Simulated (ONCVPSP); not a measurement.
# Changing the settings of an ONCV potential for Tl

One potential is built and tested. Then one design choice at a time is changed, to learn what it costs or gains.

The numbers are computed with ONCVPSP 4.0.1 (BLYP, scalar-relativistic, spin-unpolarised reference atom).

### 1 Settings

Typed settings, in words:

- element: thallium (Tl, Z = 81)
- type: optimised norm-conserving Vanderbilt (ONCV)
- frozen core: [Xe] 4f14
- valence charge: 13
- reference configuration: 5d10 6s2 (charge +1)
- partial waves: 6s: rc 2.10 bohr, ncon 4, nbas 8, qcut 2.7 1/bohr, 3 projectors, debl 1.4 Ha; p scattering state at 0.4 Ha: rc 2.05 bohr, ncon 3, nbas 7, qcut 4.4 1/bohr, 1 projector; 5d: rc 2.00 bohr, ncon 4, nbas 8, qcut 8.5 1/bohr, 2 projectors, debl 1.5 Ha
- local potential: polynomial inside 1.45 bohr (lpopt 5, dvloc0 6 Ha)
- core correction: not asked for

The outer shells as boxes (Hund's rule for the drawing; the calculation is spin-unpolarised):

```
[Xe] core
4f [↑↓][↑↓][↑↓][↑↓][↑↓][↑↓][↑↓]
5d [↑↓][↑↓][↑↓][↑↓][↑↓]
6s [↑↓]
```

An earlier all-electron run gives the scale for the radii.

All-electron outer shells of the reference configuration (BLYP, scalar-relativistic, ld1.x):

```csv
shell,level (eV),outermost node (bohr),outermost maximum (bohr)
5p,-83.22,0.50,0.90
5d,-22.57,0.53,1.11
6s,-16.30,1.04,2.05
6p,-8.27,1.22,2.73
```

### 2 The first potential

Contents of Tl.dat:

```
# ATOM AND REFERENCE CONFIGURATION
# atsym  z   nc   nv     iexc    psfile
  Tl 81.00   12    2  -106131      upf
#
#   n    l    f
    1    0    2.00
    2    0    2.00
    2    1    6.00
    3    0    2.00
    3    1    6.00
    3    2   10.00
    4    0    2.00
    4    1    6.00
    4    2   10.00
    4    3   14.00
    5    0    2.00
    5    1    6.00
    5    2   10.00
    6    0    2.00
#
# PSEUDOPOTENTIAL AND OPTIMIZATION
# lmax
    2
#
#   l,   rc,      ep,       ncon, nbas, qcut
    0    2.10    0.00    4    8    2.70
    1    2.05    0.40    3    7    4.40
    2    2.00    0.00    4    8    8.50
#
# LOCAL POTENTIAL
# lloc, lpopt,  rc(5),   dvloc0
    4    5    1.45    6.00
#
# VANDERBILT-KLEINMAN-BYLANDER PROJECTORs
# l, nproj, debl
    0    3    1.40
    1    1    3.10
    2    2    1.50
#
# MODEL CORE CHARGE
# icmod, fcfact, rcfact
    0    0.00    0.00
#
# LOG DERIVATIVE ANALYSIS
# epsh1, epsh2, depsh
   -2.00    5.00    0.02
#
# OUTPUT GRID
# rlmax, drl
    6.00    0.01
#
# TEST CONFIGURATIONS
# ncnf
    4
# nvcnf
#   n    l    f
    3
    5    2   10.00
    6    0    2.00
    6    1    1.00
#
    2
    5    2   10.00
    6    0    1.00
#
    2
    5    2   10.00
    6    0    0.00
#
    3
    5    2   10.00
    6    0    1.00
    6    1    1.00
#
```

Started as:

```
$ oncvpsp.x < Tl.dat > Tl.out
```

What the program wrote to Tl.out (without the consistency checks and plot data):

```text
ONCVPSP  (Optimized Norm-Conservinng Vanderbilt PSeudopotential)
scalar-relativistic version 4.0.1

#   n    l    f        energy (Ha)
    1    0    2.00    -3.1477290E+03
    2    0    2.00    -5.6066176E+02
    2    1    6.00    -4.8217299E+02
    3    0    2.00    -1.3401763E+02
    3    1    6.00    -1.1143485E+02
    3    2   10.00    -8.8062613E+01
    4    0    2.00    -3.0106401E+01
    4    1    6.00    -2.2706053E+01
    4    2   10.00    -1.4040754E+01
    4    3   14.00    -4.4515107E+00
    5    0    2.00    -5.0786880E+00
    5    1    6.00    -3.0584768E+00
    5    2   10.00    -8.2938801E-01
    6    0    2.00    -5.9912118E-01

Reference configufation results
  iterations    32
  all-electron total energy (Ha)   -2.02468039D+04

Begin loop to  construct optimized pseudo wave functions
and semi-local pseudopoentials for all angular momenta

   Wellstate for l =  0  n =  8
     eigenvalue =   0.8009
     asymptotic potential =   1.3009
     half-point radius =  5.5541

   Wellstate for l =  0  n =  8
     eigenvalue =   2.2009
     asymptotic potential =   2.7009
     half-point radius =  3.6673

Calculating optimized projector #   1

 for l=   0

    Fraction of norm inside rc  0.399152
    Optimizing pswf for qcut=   2.70 a_B^-1,  ecut=   3.65 Ha
    Residual kinetic energy error=  1.10D-02 Ha

    Energy error per electron        Cutoff
         Ha          eV             Ha
         0.01000     0.27211        3.81
         0.00100     0.02721       20.22
         0.00010     0.00272       37.30
         0.00001     0.00027       43.58

Calculating optimized projector #   2

 for l=   0

    Fraction of norm inside rc  0.094662
    Optimizing pswf for qcut=   2.70 a_B^-1,  ecut=   3.65 Ha
    Residual kinetic energy error=  1.94D-02 Ha

    Energy error per electron        Cutoff
         Ha          eV             Ha
         0.01000     0.27211        4.16
         0.00100     0.02721       11.64
         0.00010     0.00272       37.26
         0.00001     0.00027       54.76

Calculating optimized projector #   3

 for l=   0

    Fraction of norm inside rc  0.102851
    Optimizing pswf for qcut=   2.70 a_B^-1,  ecut=   3.65 Ha
    Residual kinetic energy error=  1.95D-01 Ha

    Energy error per electron        Cutoff
         Ha          eV             Ha
         0.01000     0.27211       10.06
         0.00100     0.02721       33.19
         0.00010     0.00272       61.56
         0.00001     0.00027       69.34

WARNING wellstate: moderately localized bound state found for n= 6 l=  1
WARNING scattering state with energy  0.05000000
WARNING will be used for the first projector

   Wellstate for l =  1  n =  7
     eigenvalue =   0.0500
     asymptotic potential =   0.5500
     half-point radius =  8.9316

Calculating optimized projector #   1

 for l=   1

    Fraction of norm inside rc  0.070514
    Optimizing pswf for qcut=   4.39 a_B^-1,  ecut=   9.65 Ha
    Residual kinetic energy error=  2.82D-05 Ha

    Energy error per electron        Cutoff
         Ha          eV             Ha
         0.01000     0.27211        1.74
         0.00100     0.02721        4.83
         0.00010     0.00272        6.80
         0.00001     0.00027       36.90

   Wellstate for l =  2  n =  7
     eigenvalue =   0.6706
     asymptotic potential =   1.1706
     half-point radius =  5.7124

Calculating optimized projector #   1

 for l=   2

    Fraction of norm inside rc  0.872598
    Optimizing pswf for qcut=   8.50 a_B^-1,  ecut=  36.11 Ha
    Residual kinetic energy error=  3.33D-08 Ha

    Energy error per electron        Cutoff
         Ha          eV             Ha
         0.01000     0.27211       18.18
         0.00100     0.02721       22.86
         0.00010     0.00272       26.81
         0.00001     0.00027       29.98

Calculating optimized projector #   2

 for l=   2

    Fraction of norm inside rc  0.063505
    Optimizing pswf for qcut=   8.50 a_B^-1,  ecut=  36.11 Ha
    Residual kinetic energy error=  1.40D-08 Ha

    Energy error per electron        Cutoff
         Ha          eV             Ha
         0.01000     0.27211       14.68
         0.00100     0.02721       20.18
         0.00010     0.00272       24.85
         0.00001     0.00027       28.65

Construct Vanderbilt / Kleinmman-Bylander projectors

B matrix Hermiticity error, ll=   0
   1   2   -8.8991E-05
   1   3   -2.2216E-04
   2   3   -7.4948E-05

  Orthonormal projector coefficients  6.8057E+01  5.1698E+00  1.3808E+00

B matrix Hermiticity error, ll=   2
   1   2   -1.5147E-04

  Orthonormal projector coefficients -3.4343E+00 -8.5340E-01

Pseudoatom total energy  -49.765389

Diagnostic tests using Vanderbilt-Kleinman-Bylander pseudopotentials
  1 or more projectors used as specified by nproj input data

   l    rcore       rmatch      e in        delta e   norm test  slope test

   0   2.1095213   2.1735710  -0.5991212  -0.0000018   1.0000485   1.0000725
   0   2.1095213   2.1735710   0.8008788   0.0000007   1.0002201   1.0002201
   0   2.1095213   2.1735710   2.2008788   0.0000145   1.0003312   1.0003312

   1   2.0596432   2.1221784   0.0500000  -0.0001672   1.0000036   1.0000036

   2   2.0109444   2.0720011  -0.8293880  -0.0000060   1.0001440   1.0001498
   2   2.0109444   2.0720011   0.6706120   0.0000088   1.0002480   1.0002480

 Testing for bound ghosts
   n   l    E NL Schr. Eq   E Basis Diag.   E Cutoff

   1   0       -0.599123       -0.597769     78.01

       1                       -0.288675     35.90  WARNING - GHOST(-)

   3   2       -0.829394       -0.829352     85.48

 Testing for highly-localized positive-energy ghosts
       l    <radius>/rc     E Basis Diag.   E Cutoff

       0        0.278306        3.148431     78.01  WARNING - GHOST(+)

       0        0.925084       49.924772     78.01  WARNING - GHOST(+)

       0        0.601213      106.652078     78.01  WARNING - GHOST(+)

Test configuration 0

   n   l     f        eae           eps        diff
   1   0  2.0000-3147.72901694
   2   0  2.0000 -560.66176385
   2   1  6.0000 -482.17298623
   3   0  2.0000 -134.01763473
   3   1  6.0000 -111.43484627
   3   2 10.0000  -88.06261342
   4   0  2.0000  -30.10640091
   4   1  6.0000  -22.70605343
   4   2 10.0000  -14.04075391
   4   3 14.0000   -4.45151073
   5   0  2.0000   -5.07868805
   5   1  6.0000   -3.05847680
   5   2 10.0000   -0.82938801   -0.82939396   -5.95D-06
   6   0  2.0000   -0.59912118   -0.59912298   -1.80D-06

    Total energies and differences
      AE_ref= -2.02468039D+04  AE_tst= -2.02468039D+04  dif=  0.00D+00
      PS_ref= -4.97653889D+01  PS_tst= -4.97653889D+01  dif= -8.53D-14
      PSP excitation error=  8.53D-14

Test configuration 1

psatom: WARNING lschvkbb convergence error n,l,iter=   2   1   2
ea(ii),et,emin,emax -3.037365E-01 -3.341102E-01 -3.341102E-01 -3.341102E-01
run_config: WARNING for fully non-local PS atom, stg. 2
 WARNING no output for configuration 2

Test configuration 2

   n   l     f        eae           eps        diff
   1   0  2.0000-3148.12334209
   2   0  2.0000 -561.05274874
   2   1  6.0000 -482.56404659
   3   0  2.0000 -134.40880424
   3   1  6.0000 -111.82602091
   3   2 10.0000  -88.45357898
   4   0  2.0000  -30.49768517
   4   1  6.0000  -23.09728435
   4   2 10.0000  -14.43184228
   4   3 14.0000   -4.84251105
   5   0  2.0000   -5.46916490
   5   1  6.0000   -3.44888151
   5   2 10.0000   -1.21213692   -1.21085865    1.28D-03
   6   0  1.0000   -0.93528157   -0.93469089    5.91D-04

    Total energies and differences
      AE_ref= -2.02468039D+04  AE_tst= -2.02460390D+04  dif=  7.65D-01
      PS_ref= -4.97653889D+01  PS_tst= -4.90004757D+01  dif=  7.65D-01
      PSP excitation error= -2.97D-05

Test configuration 3

   n   l     f        eae           eps        diff
   1   0  2.0000-3148.55213856
   2   0  2.0000 -561.47727908
   2   1  6.0000 -482.98868241
   3   0  2.0000 -134.83327685
   3   1  6.0000 -112.25049803
   3   2 10.0000  -88.87783355
   4   0  2.0000  -30.92205662
   4   1  6.0000  -23.52156027
   4   2 10.0000  -14.85591064
   4   3 14.0000   -5.26639162
   5   0  2.0000   -5.89137089
   5   1  6.0000   -3.87027966
   5   2 10.0000   -1.62309393   -1.61992758    3.17D-03

    Total energies and differences
      AE_ref= -2.02468039D+04  AE_tst= -2.02449266D+04  dif=  1.88D+00
      PS_ref= -4.97653889D+01  PS_tst= -4.78888140D+01  dif=  1.88D+00
      PSP excitation error=  7.21D-04

Test configuration 4

psatom: WARNING lschvkbb convergence error n,l,iter=   2   1   6
ea(ii),et,emin,emax -5.843342E-01 -6.427676E-01 -6.427676E-01 -6.427676E-01
run_config: WARNING for fully non-local PS atom, stg. 2
 WARNING no output for configuration 5
```

It took 3.6 s on 1 thread, shared host.

The projector energies used in the p channel were 0.050 Ha; the program set a typed value aside.

Partial waves on a coarse radial grid (AE all-electron, PS pseudo):

```tsv
r (bohr)	6s AE	6s PS	5d AE	5d PS
0.105	-0.1253	0.0158	0.3158	0.0040
0.210	0.0457	0.0310	-0.1289	0.0305
0.315	0.2354	0.0465	-0.4610	0.0951
0.420	0.0640	0.0648	-0.3530	0.2021
0.525	-0.1854	0.0892	-0.0325	0.3439
0.630	-0.3369	0.1216	0.3087	0.5029
0.735	-0.3592	0.1617	0.5855	0.6577
0.840	-0.2825	0.2072	0.7766	0.7886
0.945	-0.1482	0.2554	0.8891	0.8822
1.050	0.0092	0.3051	0.9390	0.9333
1.155	0.1664	0.3574	0.9440	0.9443
1.260	0.3098	0.4144	0.9187	0.9232
1.365	0.4329	0.4770	0.8745	0.8797
1.470	0.5332	0.5430	0.8195	0.8233
1.575	0.6114	0.6073	0.7592	0.7612
1.680	0.6691	0.6632	0.6974	0.6981
1.785	0.7087	0.7054	0.6366	0.6367
1.890	0.7328	0.7318	0.5783	0.5782
1.995	0.7438	0.7437	0.5232	0.5232
2.100	0.7441	0.7441	0.4720	0.4719
2.205	0.7357	0.7356	0.4247	0.4246
2.310	0.7204	0.7203	0.3814	0.3813
2.415	0.6997	0.6997	0.3419	0.3418
2.520	0.6750	0.6750	0.3060	0.3060
2.625	0.6474	0.6474	0.2736	0.2736
2.730	0.6179	0.6178	0.2444	0.2443
```

### 3 The configuration tests of the same run

2 tests gave no usable energy difference (5d10 6s2 6p1; 5d10 6s1 6p1).

Excitation and ionisation energies from 5d10 6s2, with the error of the potential.

| valence configuration | charge | ΔE all-electron (eV) | error AE − PS (meV) |
| --- | --- | --- | --- |
| 5d10 6s1 | +2 | 20.814 | -0.8 |
| 5d10 6s0 | +3 | 51.084 | +20 |

### 4 Logarithmic derivatives

Taken from the files of the generation run. The phase is arctan(r·R′/R) of the radial function R, unwrapped, with energies in Ha. A pole is an energy at which the radial function vanishes at the test radius. The pseudo phase is shifted by a multiple of π to meet the all-electron one at the reference energy. Levels narrower than the energy grid can be missing from the poles. The last column is the largest difference on the grid between −0.5 and +0.5 Ha.

| channel | radius (bohr) | reference (Ha) | poles AE | poles PS | window around the reference with phases within 0.05 rad (Ha) | largest difference near zero (rad) |
| --- | --- | --- | --- | --- | --- | --- |
| s | 2.13 | -0.60 | 1.27 | 1.27 | below 3.1 | 0.000 |
| p | 2.08 | 0.05 | 2.81 | 1.23, 3.72 | -0.6 to 0.7 | 0.034 |
| d | 2.04 | -0.83 | -0.43 | -0.43 | the whole range | 0.000 |

Phases (rad) along the scan:

```tsv
E (Ha)	p AE	p PS	s AE	s PS
-1.98	1.247	1.185	1.054	1.054
-1.62	1.176	1.118	0.866	0.866
-1.26	1.073	1.016	0.458	0.457
-0.90	0.900	0.843	-0.324	-0.324
-0.54	0.563	0.515	-0.947	-0.947
-0.18	-0.075	-0.089	-1.232	-1.232
0.18	-0.731	-0.735	-1.375	-1.375
0.54	-1.085	-1.118	-1.462	-1.462
0.90	-1.264	-1.349	-1.522	-1.522
1.26	-1.369	-1.606	-1.570	-1.570
1.62	-1.438	-3.810	-1.611	-1.611
1.98	-1.488	-4.433	-1.652	-1.652
2.34	-1.528	-4.548	-1.696	-1.696
2.70	-1.561	-4.608	-1.749	-1.749
3.06	-1.591	-4.651	-1.822	-1.838
3.42	-1.621	-4.686	-1.942	-1.917
3.78	-1.652	-4.718	-2.189	-2.132
4.14	-1.687	-4.749	-2.834	-2.645
4.50	-1.730	-4.782	-3.791	-3.579
4.86	-1.789	-4.823	-4.223	-4.119
```

### 5 Plane-wave cutoff and ghosts

Read off the output, the cutoffs (Ha) at which the residual kinetic energy of the hardest occupied pseudo-wave falls to 1 and 0.1 mHa per electron: 23 Ha and 37 Ha.

The program's own ghost test: no bound ghost flagged but for a GHOST(-) flag that falls on a real empty level of the atom; GHOST(+) flagged for s at 85.7 eV, s at 1358.5 eV, s at 2902.2 eV.

Cutoff (Ha) at which the first wave of each channel reaches a given error (Ha per electron):

```tsv
error	s	p	d
1.0e-02	3.8	1.7	18.2
3.2e-03	8.6	3.7	20.6
1.0e-03	20.2	4.8	22.9
3.2e-04	33.4	5.7	25.0
1.0e-04	37.3	6.8	26.8
3.2e-05	40.3	8.0	28.6
1.0e-05	43.6	36.9	30.0
```

(Continued in part 2 of 3.)
